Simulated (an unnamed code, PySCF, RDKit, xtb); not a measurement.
# C4H11FOSi: which of the isomers drawn lies lowest?, part 2 of 2

A sample of isomers of C4H11FOSi is drawn. Aim: find which of them has the lowest free energy at 298.15 K, then its properties. The sample is small against all isomers, and the most stable one of this formula need not be in it.

xtb, the unnamed code and PySCF; isolated molecules. Earlier steps stand in the parts before.

## Step 11: c880a at CCSD(T)/def2-SVP

File input.yaml:

```yaml
crystal:
  periodic: [false, false, false]
  atoms:
    - {symbol: C, position_ang: [1.849942, 1.059283, -0.657549]}
    - {symbol: C, position_ang: [1.237136, 0.027770, 0.278001]}
    - {symbol: C, position_ang: [1.927849, -1.321615, 0.206348]}
    - {symbol: C, position_ang: [-2.967633, 0.001307, -0.127676]}
    - {symbol: F, position_ang: [-1.256636, 2.265945, -0.083022]}
    - {symbol: O, position_ang: [-0.140810, -0.172763, -0.064229]}
    - {symbol: Si, position_ang: [-1.394313, 0.744209, 0.496444]}
    - {symbol: H, position_ang: [1.790169, 0.702967, -1.698513]}
    - {symbol: H, position_ang: [1.308709, 2.014902, -0.590832]}
    - {symbol: H, position_ang: [2.908080, 1.236220, -0.407988]}
    - {symbol: H, position_ang: [1.297037, 0.405944, 1.320960]}
    - {symbol: H, position_ang: [2.991949, -1.232885, 0.474608]}
    - {symbol: H, position_ang: [1.450508, -2.036866, 0.892594]}
    - {symbol: H, position_ang: [1.855161, -1.724991, -0.816157]}
    - {symbol: H, position_ang: [-1.313683, 0.880000, 1.978691]}
    - {symbol: H, position_ang: [-2.939234, -0.075979, -1.226003]}
    - {symbol: H, position_ang: [-3.113197, -1.010662, 0.281138]}
    - {symbol: H, position_ang: [-3.837164, 0.615874, 0.152397]}
basis:
  gaussian: {orbitals: def2-SVP}
correlation: {method: ccsd_t, frozen_orbitals: {Si: 5, H: 0, O: 1, F: 1, C: 1}}
```

Run with:

```
$ dft run input.yaml --threads 4 --pin off --max-ram 7830MiB --events-out events.jsonl --progress --plain --runs-dir runs
```

The log of the run, cut to the lines that bear on the results:

```text
Warning: RAYON_NUM_THREADS=4 ignored (pool sized by the plan → 4); use --threads N
Functional definition: HF
  name "HF"
[...]
1580 factors; integrals over basis functions are off by at most 1.3e-3 eV
[...]
mean field -16895.34445110 eV, -620.8924565020 hartree, gradient 1.4e-6 eV, S^2 0.000000; 0 other end points of the search recorded, 0 dependent functions left out
11 core orbitals not correlated: weight in the atoms' cores, before any rotation towards them, 1.000 or more for the frozen orbitals, at most 0.000 for the correlated occupied ones
reference -16895.34445110 eV, -620.8924565020 hartree; 22, 22 occupied and 124, 124 virtual orbitals, 1580 factors
second order -28.33754236 eV of doubles, -0.00000000 eV of singles
cycle   1  -29.47191538 eV  change    -1.1e0 eV  update   1.1e-1
[...]
cycle   8  -30.34095564 eV  change    4.1e-5 eV  update   4.3e-5
perturbative correction -0.76944703 eV, -0.0282766570 hartree
Total energy: -16926.45485377 eV, -622.0357427130 hartree
```

Wall time 52 s (4 threads of Arm Neoverse V1, shared host); peak memory 1.6 GiB.

## Step 12: Putting it together

Energies in kcal/mol from c060a; G adds the thermal terms to the CCSD(T)/def2-SVP + MP2/def2-TZVPP - MP2/def2-SVP energy. The columns left of the relaxed level are at the tight-binding geometries.

```csv
label,SMILES,spin,GFN2-xTB,HF/STO-3G,r2SCAN-D4/def2-SVP,"r2SCAN-D4/def2-SVP, relaxed",HF/def2-SVP,MP2/def2-SVP,CCSD(T)/def2-SVP + MP2/def2-TZVPP - MP2/def2-SVP,G,share at equilibrium,T1
c060a,CCO[Si](C)(C)F,singlet,0.0,0.0,0.0,0.0,0.0,0.0,0.0,0.0,100.0 %,0.010
c880a,CC(C)O[Si@H](C)F,singlet,-12.9,11.9,8.5,7.7,7.3,5.6,7.6,7.9,< 0.1 %,0.010
c032c,CO[Si@H](F)C(C)C,singlet,-5.0,18.7,19.2,18.9,17.9,16.2,18.2,19.2,< 0.1 %,0.010
```

Lowest found: c060a, `CCO[Si](C)(C)F`, a singlet. Some bond lengths: C1–C2 1.513 Å, C2–O6 1.420 Å, C3–Si7 1.860 Å, C4–Si7 1.851 Å, F5–Si7 1.637 Å, O6–Si7 1.658 Å, C1–H8 1.101 Å, C1–H9 1.101 Å, C1–H10 1.101 Å, C2–H11 1.109 Å, C2–H12 1.108 Å, C3–H13 1.102 Å, C3–H14 1.102 Å, C3–H15 1.102 Å, C4–H16 1.101 Å, C4–H17 1.101 Å. Some angles: C1–C2–O6 109.2°, C2–O6–Si7 124.6°, C3–Si7–C4 114.8°, C3–Si7–F5 106.2°, C3–Si7–O6 112.0°, C4–Si7–F5 108.9°, C4–Si7–O6 107.0°, F5–Si7–O6 107.8°, C1–C2–H11 110.1°, C1–C2–H12 110.2°.

```xyz
18

C    -1.4659    0.4421    2.4335
C    -0.4203    1.0200    1.5052
C     2.4036    1.0406   -0.4916
C     0.6143   -1.0168   -2.0231
F    -0.0305    1.7295   -1.6931
O    -0.2124    0.1247    0.4225
Si    0.6861    0.4730   -0.9268
H    -1.6412    1.1122    3.2894
H    -2.4167    0.3002    1.8975
H    -1.1393   -0.5373    2.8153
H     0.5301    1.1797    2.0531
H    -0.7484    2.0075    1.1258
H     2.9917    1.2532   -1.3989
H     2.9432    0.2758    0.0901
H     2.3777    1.9655    0.1070
H    -0.4322   -1.2873   -2.2343
H     1.1211   -0.8318   -2.9833
H     1.0962   -1.8830   -1.5427
```

## Step 13: Density, orbitals and dipole (PBE0/def2-SVPD)

File input.yaml:

```yaml
crystal:
  periodic: [false, false, false]
  atoms:
    - {symbol: C, position_ang: [-1.465898, 0.442130, 2.433456]}
    - {symbol: C, position_ang: [-0.420253, 1.020024, 1.505162]}
    - {symbol: C, position_ang: [2.403570, 1.040564, -0.491569]}
    - {symbol: C, position_ang: [0.614286, -1.016849, -2.023122]}
    - {symbol: F, position_ang: [-0.030501, 1.729492, -1.693127]}
    - {symbol: O, position_ang: [-0.212437, 0.124674, 0.422550]}
    - {symbol: Si, position_ang: [0.686065, 0.472986, -0.926841]}
    - {symbol: H, position_ang: [-1.641240, 1.112184, 3.289446]}
    - {symbol: H, position_ang: [-2.416672, 0.300229, 1.897534]}
    - {symbol: H, position_ang: [-1.139279, -0.537291, 2.815328]}
    - {symbol: H, position_ang: [0.530055, 1.179679, 2.053116]}
    - {symbol: H, position_ang: [-0.748450, 2.007473, 1.125769]}
    - {symbol: H, position_ang: [2.991696, 1.253225, -1.398942]}
    - {symbol: H, position_ang: [2.943232, 0.275761, 0.090092]}
    - {symbol: H, position_ang: [2.377721, 1.965451, 0.107026]}
    - {symbol: H, position_ang: [-0.432151, -1.287306, -2.234324]}
    - {symbol: H, position_ang: [1.121060, -0.831838, -2.983312]}
    - {symbol: H, position_ang: [1.096170, -1.883050, -1.542698]}
basis:
  gaussian: {orbitals: def2-SVPD}
hamiltonian: {xc: {name: PBE0}}
output: {forces: true, orbitals: {seedname: orbitals}}
```

Run with:

```
$ dft run input.yaml --threads 4 --pin off --max-ram 7830MiB --events-out events.jsonl --progress --plain --runs-dir runs
```

The log of the run, cut to the lines that bear on the results:

```text
Warning: RAYON_NUM_THREADS=4 ignored (pool sized by the plan → 4); use --threads N
Functional definition: PBE0
  name "PBE0"
[...]
1995 factors; their error is unknown
[...]
mean field -16950.76786692 eV, -622.9292294663 hartree, gradient 2.2e-5 eV, S^2 0.000000; 0 other end points of the search recorded, 0 dependent functions left out
[...]
reference -16950.76791124 eV, -622.9292310950 hartree; 33, 33 occupied and 205, 205 virtual orbitals, 1995 factors
[...]
Atom 13 at     2.943232     0.275761     0.090092 Å, force    -0.060667     0.029790    -0.043872 eV/Å
Atom 14 at     2.377721     1.965451     0.107026 Å, force    -0.008071    -0.052993    -0.031836 eV/Å
Atom 15 at    -0.432151    -1.287306    -2.234324 Å, force     0.051308     0.022233     0.009250 eV/Å
Atom 16 at     1.121060    -0.831838    -2.983312 Å, force    -0.027329     0.007159     0.066557 eV/Å
Atom 17 at     1.096170    -1.883050    -1.542698 Å, force    -0.017995     0.069092    -0.005062 eV/Å
Dipole moment:     0.270906    -0.116758     0.204329 e Å
```

It took 8.4 s on 4 threads of Arm Neoverse V1, shared host; peak memory 0.87 GiB.

## Step 14: Electronic excitations (TD-PBE0/def2-SVPD)

An in-house driver calls PySCF's response routines at TD-PBE0/def2-SVPD; it has no typed input.

The log of the run:

```text
coarse grid: 14960 points
cycle   1  E = -622.7075522244  dE =  3.934e-01  |g| = 8.237e-01  |ddm| = 6.004e+00
cycle   2  E = -622.5736433953  dE =  1.339e-01  |g| = 1.196e+00  |ddm| = 2.092e+00
cycle   3  E = -622.8395232572  dE = -2.659e-01  |g| = 1.344e-01  |ddm| = 1.160e+00
cycle   4  E = -622.8432398115  dE = -3.717e-03  |g| = 3.475e-02  |ddm| = 1.681e-01
cycle   5  E = -622.8434778352  dE = -2.380e-04  |g| = 1.199e-02  |ddm| = 4.600e-02
cycle   6  E = -622.8435007286  dE = -2.289e-05  |g| = 2.999e-03  |ddm| = 1.482e-02
cycle   7  E = -622.8435024672  dE = -1.739e-06  |g| = 2.131e-04  |ddm| = 3.934e-03
final grid: 138664 points
cycle   8  E = -622.9293332733  dE = -2.896e-05  |g| = 1.009e-02  |ddm| = 1.008e-01
cycle   9  E = -622.9293148568  dE =  1.842e-05  |g| = 1.403e-02  |ddm| = 2.317e-02
cycle  10  E = -622.9293554353  dE = -4.058e-05  |g| = 1.609e-03  |ddm| = 1.348e-02
cycle  11  E = -622.9293559920  dE = -5.567e-07  |g| = 1.266e-04  |ddm| = 1.728e-03
cycle  12  E = -622.9293559944  dE = -2.389e-09  |g| = 8.207e-05  |ddm| = 2.625e-04
cycle  13  E = -622.9293559954  dE = -1.083e-09  |g| = 2.091e-05  |ddm| = 1.065e-04
cycle  14  E = -622.9293559955  dE = -7.708e-11  |g| = 3.739e-06  |ddm| = 3.445e-05
converged SCF energy = -622.9293559955

Static polarisability (au): isotropic 77.931, principal 68.291 78.209 87.291

Singlet excitations
state   eV       nm        f      main configurations
  1   7.5164    165.0   0.00937   H->L 0.96
  2   7.9931    155.1   0.03853   H-1->L 0.88, H->L+1 0.09
  3   8.2446    150.4   0.01574   H->L+1 0.84, H-1->L 0.09
  4   8.4239    147.2   0.01287   H->L+2 0.90
  5   8.4758    146.3   0.01781   H->L+3 0.91
  6   8.5712    144.7   0.07213   H-2->L 0.64, H-1->L+1 0.29
  7   8.8111    140.7   0.01305   H-1->L+1 0.57, H-2->L 0.28
  8   8.8895    139.5   0.00317   H->L+4 0.40, H->L+5 0.20, H-1->L+3 0.15

Triplet excitations (Tamm-Dancoff, eV): 7.3721 7.8178 8.0783
```

The roots found:

| excited state | energy (eV) | strength |
| --- | --- | --- |
| 1 | 7.516 | 0.0094 |
| 2 | 7.993 | 0.0385 |
| 3 | 8.245 | 0.0157 |
| 4 | 8.424 | 0.0129 |
| 5 | 8.476 | 0.0178 |
| 6 | 8.571 | 0.0721 |
| 7 | 8.811 | 0.0131 |
| 8 | 8.889 | 0.0032 |

## Step 15: NMR shieldings (GIAO PBE0/pcSseg-1)

An in-house driver calls PySCF's response routines at GIAO PBE0/pcSseg-1; it has no typed input.

The log of the run:

```text
coarse grid: 14960 points
cycle   1  E = -623.0017191296  dE =  4.476e-01  |g| = 8.772e-01  |ddm| = 3.579e+00
cycle   2  E = -622.8740143261  dE =  1.277e-01  |g| = 1.245e+00  |ddm| = 1.642e+00
cycle   3  E = -623.1422516520  dE = -2.682e-01  |g| = 1.325e-01  |ddm| = 1.065e+00
cycle   4  E = -623.1456961904  dE = -3.445e-03  |g| = 3.514e-02  |ddm| = 1.133e-01
cycle   5  E = -623.1459228667  dE = -2.267e-04  |g| = 1.127e-02  |ddm| = 2.840e-02
cycle   6  E = -623.1459406835  dE = -1.782e-05  |g| = 3.246e-03  |ddm| = 9.093e-03
cycle   7  E = -623.1459425423  dE = -1.859e-06  |g| = 1.842e-04  |ddm| = 2.271e-03
final grid: 138664 points
cycle   8  E = -623.2017117706  dE = -2.755e-05  |g| = 1.086e-02  |ddm| = 2.089e-02
cycle   9  E = -623.2016909174  dE =  2.085e-05  |g| = 1.523e-02  |ddm| = 1.613e-02
cycle  10  E = -623.2017357388  dE = -4.482e-05  |g| = 1.637e-03  |ddm| = 1.006e-02
cycle  11  E = -623.2017362848  dE = -5.461e-07  |g| = 1.351e-04  |ddm| = 1.343e-03
cycle  12  E = -623.2017362875  dE = -2.689e-09  |g| = 7.159e-05  |ddm| = 1.524e-04
cycle  13  E = -623.2017362882  dE = -6.980e-10  |g| = 2.353e-05  |ddm| = 5.995e-05
converged SCF energy = -623.2017362882

GIAO shielding tensors (ppm)
atom      isotropic    diamagn.    paramagn.     s11        s22        s33       span
  0 C      164.433     246.193     -81.760    147.332    162.369    183.599     36.267
  1 C      123.490     243.367    -119.877     95.252    109.484    165.735     70.482
  2 C      188.160     257.586     -69.426    179.436    191.024    194.019     14.584
  3 C      186.646     258.213     -71.568    180.202    184.624    195.111     14.909
  4 F      331.701     471.836    -140.135    276.519    344.739    373.846     97.328
  5 O      256.060     403.758    -147.698    189.591    270.578    308.012    118.421
  6 Si     340.850     882.001    -541.151    314.081    322.384    386.086     72.005
  7 H       30.303      26.820       3.483     26.313     27.318     37.277     10.964
  8 H       29.783      29.417       0.366     25.941     28.269     35.139      9.199
  9 H       29.833      29.557       0.276     26.068     28.287     35.144      9.076
 10 H       27.570      31.054      -3.485     21.711     28.995     32.003     10.292
 11 H       27.333      30.362      -3.029     21.743     28.238     32.018     10.274
 12 H       31.145      28.806       2.339     26.999     28.406     38.029     11.030
 13 H       31.338      32.116      -0.777     27.456     28.598     37.961     10.504
 14 H       30.824      31.255      -0.431     26.276     29.035     37.161     10.885
 15 H       30.866      32.502      -1.635     26.312     28.469     37.819     11.507
 16 H       31.229      29.225       2.004     26.931     28.532     38.226     11.295
 17 H       31.185      32.634      -1.448     27.111     28.874     37.572     10.461
```

Isotropic shieldings, averaged over atoms that the bond graph makes equivalent (absolute, not shifts):

```csv
atoms,shielding (ppm)
C1,164.4
C2,123.5
"C3, C4",187.4
F5,331.7
O6,256.1
Si7,340.9
"H8, H9, H10",29.97
"H11, H12",27.45
"H13, H14, H15, H16, H17, H18",31.10
```

## Step 16: The cation at the same geometry (PBE0/def2-SVPD)

Changes to input.yaml since step 13:

```diff
@@ -1 +1,4 @@
+basis:
+  gaussian:
+    orbitals: def2-SVPD
 crystal:
@@ -21,5 +24,7 @@
     - {symbol: H, position_ang: [1.096170, -1.883050, -1.542698]}
-basis:
-  gaussian: {orbitals: def2-SVPD}
-hamiltonian: {xc: {name: PBE0}}
-output: {forces: true, orbitals: {seedname: orbitals}}
+total_charge: 1
+magnetization:
+  spin_polarized: true
+  initial_magnetization: 1
+hamiltonian:
+  xc: pbe0
```

Run with:

```
$ dft run input.yaml --threads 4 --pin off --max-ram 7830MiB --events-out events.jsonl --progress --plain --runs-dir runs
```

The log of the run, cut to the lines that bear on the results:

```text
Warning: RAYON_NUM_THREADS=4 ignored (pool sized by the plan → 4); use --threads N
[... 2 set-up lines as earlier in the session ...]
[...]
1995 factors; their error is unknown
[...]
mean field -16940.69910517 eV, -622.5592092967 hartree, gradient 4.0e-5 eV, S^2 0.756373; 4 other end points of the search recorded, 0 dependent functions left out
reference -16940.69914625 eV, -622.5592108062 hartree; 33, 32 occupied and 205, 206 virtual orbitals, 1995 factors
Total energy: -16940.69914625 eV, -622.5592108062 hartree
```

Wall time 17 s (4 threads of Arm Neoverse V1, shared host); peak memory 1.1 GiB.

Difference from the parent: 10.07 eV.

## Step 17: The anion at the same geometry (PBE0/def2-SVPD)

Changes to input.yaml since step 16:

```diff
@@ -1,4 +1 @@
-basis:
-  gaussian:
-    orbitals: def2-SVPD
 crystal:
@@ -24,3 +21,6 @@
     - {symbol: H, position_ang: [1.096170, -1.883050, -1.542698]}
-total_charge: 1
+basis:
+  gaussian:
+    orbitals: def2-SVPD
+total_charge: -1
 magnetization:
@@ -29,2 +29,4 @@
 hamiltonian:
-  xc: pbe0
+  xc: {name: PBE0}
+scf:
+  lower_state_search: off
```

Run with:

```
$ dft run input.yaml --threads 4 --pin off --max-ram 7830MiB --events-out events.jsonl --progress --plain --runs-dir runs
```

The log of the run, cut to the lines that bear on the results:

```text
Warning: RAYON_NUM_THREADS=4 ignored (pool sized by the plan → 4); use --threads N
[... 2 set-up lines as earlier in the session ...]
[...]
1995 factors; their error is unknown
[...]
mean field -16949.25237207 eV, -622.8735360576 hartree, gradient 4.4e-6 eV, S^2 0.750246; 0 other end points of the search recorded, 0 dependent functions left out
reference -16949.25242208 eV, -622.8735378955 hartree; 34, 33 occupied and 204, 205 virtual orbitals, 1995 factors
Total energy: -16949.25242208 eV, -622.8735378955 hartree
Checks for a lower state left out: stability, starts, cluster_reference, orbital_swaps, neighbouring_geometries, increment
```

Run time: 8.7 s. Hardware: 4 threads of Arm Neoverse V1, shared host; peak memory 0.96 GiB.

Parent less the species with the added electron: -1.52 eV. The extra electron isn't bound at this geometry, so the number measures the basis, not the molecule.

## Step 18: The triplet at the same geometry (PBE0/def2-SVPD)

File input.yaml:

```yaml
crystal:
  periodic: [false, false, false]
  atoms:
    - symbol: C
      position_ang: [-1.465898, 0.442130, 2.433456]
    - symbol: C
      position_ang: [-0.420253, 1.020024, 1.505162]
    - symbol: C
      position_ang: [2.403570, 1.040564, -0.491569]
    - symbol: C
      position_ang: [0.614286, -1.016849, -2.023122]
    - symbol: F
      position_ang: [-0.030501, 1.729492, -1.693127]
    - symbol: O
      position_ang: [-0.212437, 0.124674, 0.422550]
    - symbol: Si
      position_ang: [0.686065, 0.472986, -0.926841]
    - symbol: H
      position_ang: [-1.641240, 1.112184, 3.289446]
    - symbol: H
      position_ang: [-2.416672, 0.300229, 1.897534]
    - symbol: H
      position_ang: [-1.139279, -0.537291, 2.815328]
    - symbol: H
      position_ang: [0.530055, 1.179679, 2.053116]
    - symbol: H
      position_ang: [-0.748450, 2.007473, 1.125769]
    - symbol: H
      position_ang: [2.991696, 1.253225, -1.398942]
    - symbol: H
      position_ang: [2.943232, 0.275761, 0.090092]
    - symbol: H
      position_ang: [2.377721, 1.965451, 0.107026]
    - symbol: H
      position_ang: [-0.432151, -1.287306, -2.234324]
    - symbol: H
      position_ang: [1.121060, -0.831838, -2.983312]
    - symbol: H
      position_ang: [1.096170, -1.883050, -1.542698]
basis:
  gaussian:
    orbitals: def2-SVPD
hamiltonian:
  xc: pbe0
magnetization:
  spin_polarized: true
  initial_magnetization: 2
```

Run with:

```
$ dft run input.yaml --threads 4 --pin off --max-ram 7830MiB --events-out events.jsonl --progress --plain --runs-dir runs
```

The log of the run, cut to the lines that bear on the results:

```text
Warning: RAYON_NUM_THREADS=4 ignored (pool sized by the plan → 4); use --threads N
[... 2 set-up lines as earlier in the session ...]
[...]
1995 factors; their error is unknown
[...]
mean field -16943.24122759 eV, -622.6526305725 hartree, gradient 1.3e-5 eV, S^2 2.006078; 8 other end points of the search recorded, 0 dependent functions left out
reference -16943.24127965 eV, -622.6526324858 hartree; 34, 32 occupied and 204, 206 virtual orbitals, 1995 factors
Total energy: -16943.24127965 eV, -622.6526324858 hartree
```

Wall time 38 s (4 threads of Arm Neoverse V1, shared host); peak memory 1.6 GiB.

It lies 7.53 eV above the singlet.

## Step 19: Summary of results

The summary covers parts 1 to 2.

| quantity | value |
| --- | --- |
| lowest structure found | CCO[Si](C)(C)F, singlet |
| next finalist | CC(C)O[Si@H](C)F, singlet, 7.9 kcal/mol higher in G |
| share at equilibrium, among the finalists | 100.0 % |
| funnel | 52 starts, 52 minima at GFN2-xTB, 10 screening runs, 3 relaxed, 3 ranked |
| dipole moment (PBE0/def2-SVPD) | 1.72 D |
| HOMO energy (PBE0/def2-SVPD) | -8.16 eV |
| LUMO energy (PBE0/def2-SVPD) | 0.46 eV |
| HOMO–LUMO gap (PBE0/def2-SVPD) | 8.62 eV |
| lowest excitation (TD-PBE0/def2-SVPD) | 7.52 eV (f = 0.009) |
| strongest of the states computed, same level | 8.57 eV (f = 0.072) |
| lowest triplet excitation, same level, Tamm-Dancoff | 7.37 eV |
| vertical ionisation energy | 10.07 eV |
| vertical electron affinity | -1.52 eV (unbound: the value depends on the basis) |
| vertical triplet less singlet | +7.53 eV |

In words: The lowest structure found is `CCO[Si](C)(C)F`. Among the finalists first place is clear (7.9 kcal/mol); structures outside the list aren't covered. HF/STO-3G, r2SCAN-D4/def2-SVP, r2SCAN-D4/def2-SVP, relaxed, HF/def2-SVP and MP2/def2-SVP already put its bonding pattern lowest among the structures in one piece; GFN2-xTB favours the singlet CCCCO[SiH2]F (c436d, not a finalist). 4 minima inside the window were never screened. The search is not exhaustive (a finite list of starts, one conformer a finalist), so a lower isomer can't be ruled out. Only 14 drawn patterns were tried, so whole families of isomers are missing, and the result ranks this sample alone.
